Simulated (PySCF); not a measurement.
# C3H9Er (Er(CH3)3): the cost of one run

The runs use PySCF 2.14.0; PBE0, Er lcecp-1-SVP with ECP57, C def2-SVP, H def2-SVP; scalar-relativistic core potentials, no spin–orbit coupling.

1 further run of the same task is left out (for a known fault of the program).

## (1) The system as given

13 atoms, charge 0, spin multiplicity 1.

Bond lengths: Er1–C2 2.415 Å, Er1–C6 2.415 Å, Er1–C10 2.415 Å, C2–H3 1.090 Å, C2–H4 1.090 Å, C2–H5 1.090 Å, C6–H7 1.090 Å, C6–H8 1.090 Å, C6–H9 1.090 Å, C10–H11 1.090 Å, C10–H12 1.090 Å, C10–H13 1.090 Å. Angles: C2–Er1–C6 120.0°, C2–Er1–C10 120.0°, C6–Er1–C10 120.0°, Er1–C2–H3 109.5°, Er1–C2–H4 109.5°, Er1–C2–H5 109.5°, H3–C2–H4 109.5°, H3–C2–H5 109.5°, H4–C2–H5 109.5°, Er1–C6–H7 109.5°, Er1–C6–H8 109.5°, Er1–C6–H9 109.5°, H7–C6–H8 109.5°, H7–C6–H9 109.5°, H8–C6–H9 109.5°, Er1–C10–H11 109.5°, Er1–C10–H12 109.5°, Er1–C10–H13 109.5° and more.

Geometry (Å):

```mol
C3H9Er
  3D, bonds by distance, orders not assigned

 13 12  0  0  0  0  0  0  0  0999 V2000
    0.0000    0.0000    0.0000 Er  0  0
    2.4154    0.0000    0.0000 C   0  0
    2.7787    0.5138   -0.8900 H   0  0
    2.7787    0.5138    0.8900 H   0  0
    2.7787   -1.0277    0.0000 H   0  0
   -1.2077    2.0918    0.0000 C   0  0
   -1.8343    2.1495   -0.8900 H   0  0
   -1.8343    2.1495    0.8900 H   0  0
   -0.4993    2.9202    0.0000 H   0  0
   -1.2077   -2.0918    0.0000 C   0  0
   -0.9443   -2.6633   -0.8900 H   0  0
   -0.9443   -2.6633    0.8900 H   0  0
   -2.2793   -1.8926    0.0000 H   0  0
  1  2  8  0
  1  6  8  0
  1 10  8  0
  2  3  8  0
  2  4  8  0
  2  5  8  0
  6  7  8  0
  6  8  8  0
  6  9  8  0
 10 11  8  0
 10 12  8  0
 10 13  8  0
M  END
```

Formal oxidation states: Er +3. Each metal's 11 4f electrons lie in its core potential, so multiplicities, spins and levels count the valence alone.

## (2) SCF at the start, singlet

Input file run.py (the lines that set the calculation):

```python
mol = gto.M(atom='''
Er     0.00000     0.00000     0.00000
C      2.41540     0.00000     0.00000
H      2.77870     0.51380    -0.89000
H      2.77870     0.51380     0.89000
H      2.77870    -1.02770     0.00000
C     -1.20770     2.09180     0.00000
H     -1.83430     2.14950    -0.89000
H     -1.83430     2.14950     0.89000
H     -0.49930     2.92020     0.00000
C     -1.20770    -2.09180     0.00000
H     -0.94430    -2.66330    -0.89000
H     -0.94430    -2.66330     0.89000
H     -2.27930    -1.89260     0.00000''',
    basis={'Er': 'lcecp-1-SVP', 'C': 'def2-SVP', 'H': 'def2-SVP'},
    ecp={'Er': 'lcecp-1-SVP'},
    charge=0, spin=0)
mf = dft.RKS(mol, xc='PBE0')
mf.grids.atom_grid = (50, 194)  # f atoms: unpruned, at least (60, 302)
mf = mf.density_fit()  # fitting sets: Er AutoAux, C def2-universal-JKFIT, H def2-universal-JKFIT
mf.conv_tol = 1e-08; mf.max_cycle = 55
mf.kernel(dm0)  # dm0: free metal ions and neutral atoms
```

The run is started by

```sh
> OMP_NUM_THREADS=2 python run.py
```

What time and memory should one allow on 2 threads of Arm Neoverse V1, shared host?

About 4.1 s, with a peak of 0.78 GiB.
